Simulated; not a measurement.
# BNH₆ (built from SMILES BN.[H][H]): search for a transition state

Wanted: the transition state of a four-centre ligand exchange (form B1–H6, N2–H5 and break B1–N2, H5–H6). The guess is relaxed with those distances held, a saddle search follows, and vibrations and two downhill relaxations check it.

The runs use an electronic-structure code, Gaussian basis; PBE0-D4, def2-SVP first, then def2-TZVP.

152 further runs of the same task are left out: 152 set aside as unsound or not needed.

### Step 1. The starting structure

The guess: 8 atoms, charge 0, spin multiplicity 1.

Atoms are counted from 1 here; the program's logs count them from 0.

Bond lengths: B1–N2 1.583 Å, B1–H3 1.179 Å, B1–H4 1.179 Å, B1–H5 1.369 Å, B1–H6 1.438 Å, N2–H7 1.007 Å, N2–H8 1.007 Å. Angles: N2–B1–H3 113.5°, N2–B1–H4 113.5°, N2–B1–H5 58.7°, N2–B1–H6 101.9°, H3–B1–H4 117.1°, H3–B1–H5 119.7°, H3–B1–H6 104.4°, H4–B1–H5 119.7°, H4–B1–H6 104.4°, H5–B1–H6 43.2°, B1–N2–H7 115.2°, B1–N2–H8 115.2°, H7–N2–H8 109.2°.

Coordinates:

```xyz
8
BH6N
B    -0.0788   -0.6112   -0.1976
N     0.0151    0.7794    0.5532
H     0.7073   -1.4039    0.1825
H    -1.1859   -0.9860   -0.3549
H     0.3535    0.5173   -0.8417
H     0.3720   -0.2668   -1.5186
H    -0.8640    1.1562    0.8690
H     0.6809    0.8150    1.3082
```

Distances that are to change: B1–H6 1.44 Å, N2–H5 1.46 Å, B1–N2 1.58 Å, H5–H6 1.04 Å.

### Step 2. Constrained relaxation of the guess

Contents of hold/in.yaml:

```yaml
crystal:
  periodic: [false, false, false]
  atoms:
    - {symbol: B, position_ang: [-0.078800, -0.611200, -0.197600]}
    - {symbol: N, position_ang: [0.015100, 0.779400, 0.553200]}
    - {symbol: H, position_ang: [0.707300, -1.403900, 0.182500]}
    - {symbol: H, position_ang: [-1.185900, -0.986000, -0.354900]}
    - {symbol: H, position_ang: [0.353500, 0.517300, -0.841700]}
    - {symbol: H, position_ang: [0.372000, -0.266800, -1.518600]}
    - {symbol: H, position_ang: [-0.864000, 1.156200, 0.869000]}
    - {symbol: H, position_ang: [0.680900, 0.815000, 1.308200]}
basis:
  gaussian: {orbitals: def2-SVP}
hamiltonian: {xc: pbe0, dispersion: d4}
relax: {f_tol: 0.04, max_steps: 150, escape_saddle: false, constraints: [{distance: [0, 5]}, {distance: [1, 4]}, {distance: [0, 1]}, {distance: [4, 5]}]}
```

Run with:

```sh
$ dft run in.yaml --threads 2 --pin off --events-out ev --progress --plain --max-ram 4352MiB
```

The runs that follow: Force constants to start from; Saddle search in the small basis; Saddle search in triple zeta; Vibrations at the point found; Relaxing after a step of 0.30 Å one way along the mode; Relaxing after a step of 0.30 Å the other way along the mode.

What does the calculation give? Wanted: imaginary mode; barrier from the start side; barrier from the end side; energy of the step; pairs that change; zero-point energy at the saddle.

**Answer**, as computed:

```
                       quantity                                                     value
                 imaginary mode                                                1350i cm⁻¹
    barrier from the start side                                                  1.495 eV
      barrier from the end side                                                  1.605 eV
             energy of the step                                                 -0.110 eV
              pairs that change  B1–H6 formed, N2–H5 formed, B1–N2 loosened, H5–H6 broken
zero-point energy at the saddle                                                  1.729 eV
```

What this shows: The point has a single imaginary mode (1350i cm⁻¹), as a transition state must. The two relaxations end on the structures that were planned. A bond meant to break is only loosened at the end: the products stay bound as an adduct. At PBE0-D4/def2-TZVP the electronic barrier is 1.495 eV, about 58 kT at 298 K, and the step runs 0.110 eV downhill. With so stiff a mode tunnelling counts: Wigner's rough correction is a factor of 2.8 at 298 K. Lower complexes than these ends may exist.

Cost: 160 of the runs behind this (inputs of 2 to 8 atoms) took 0.05 to 48 s of wall time each (median 0.85 s), on 2 threads of Arm Neoverse V2. Among them: PBE0-D4/def2-SVP (5 runs, 8 atoms), 0.4 to 20 s each; PBE0-D4/def2-TZVP relaxation (4 runs, 2 to 6 atoms), 0.15 to 2.5 s each; PBE0-D4/def2-TZVP vibrational analysis (7 runs, 2 to 8 atoms), 0.2 to 28 s each; PBE0-D4/def2-TZVP (2 runs, 8 atoms), 17 to 48 s each. Each time covers all that its run computed. The hosts were shared, so the times are rough. The program was a development build.
